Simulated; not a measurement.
# Be2Ge: the cost of one run

Computed with an electronic-structure code (DFT PBEsol, scalar-relativistic, plane waves, PAW, unless a step's input says otherwise).

### 1 The system as given

Symmetry: Fm-3m, No. 225, cubic system. The conventional cell has a = 7.187 Å, b = 7.187 Å, c = 7.187 Å, α = 90.00°, β = 90.00°, γ = 90.00°. Ca (site symmetry -43m) is surrounded by 4 Ge at 3.11 Å. Ge (site symmetry m-3m) is surrounded by 8 Ca at 3.11 Å.

Coordinates:

```cif
data_structure
_symmetry_space_group_name_H-M 'Fm-3m'
_symmetry_Int_Tables_number 225
_cell_length_a 7.1874
_cell_length_b 7.1874
_cell_length_c 7.1874
_cell_angle_alpha 90.000
_cell_angle_beta 90.000
_cell_angle_gamma 90.000
_cell_volume 371.29
loop_
_atom_site_label
_atom_site_type_symbol
_atom_site_symmetry_multiplicity
_atom_site_Wyckoff_symbol
_atom_site_fract_x
_atom_site_fract_y
_atom_site_fract_z
_atom_site_occupancy
Ca1 Ca 8 c 0.75000 0.25000 0.75000 1
Ge1 Ge 4 b 0.50000 0.50000 0.50000 1
```

The structure comes from the Materials Project (structure only).

### 2 Substitution of an element, cell strained: Ca → Be, first probe

What differs from the listed cell: Be takes all sites of Ca, and lengths are scaled by 0.797 as a first guess of the size; strain xx, yy, zz, yz, xz, xy = -1.0, -1.0, -1.0, +0.0, +0.0, +0.0 %.

Contents of input.yaml:

```yaml
crystal:
  lattice:
    - [0.0, 2.8346124351, 2.8346124351]
    - [2.8346124351, 0.0, 2.8346124351]
    - [2.8346124351, 2.8346124351, 0.0]
  atoms:
    - { symbol: Be, position: [0.75, 0.75, 0.75] }
    - { symbol: Be, position: [0.25, 0.25, 0.25] }
    - { symbol: Ge, position: [0.0, 0.0, 0.0] }
basis:
  ecutwfc: 420
kpoints:
  mp_grid: { grid: [6, 6, 6] }
hamiltonian:
  xc: pbesol
scf:
  occupations: { method: gaussian, width: 0.1 }
output:
  forces: true
  stress: true
  eigenvalues: true
```

The run is started by

```console
dft run input.yaml --threads 1 --pin off --max-ram 1331MiB --backend cpu --events-out ev --progress --plain --runs-dir out
```

What time and memory should one allow on 1 thread of an x86-64 CPU, shared host?

About 2 s, with a peak of 0.31 GiB.
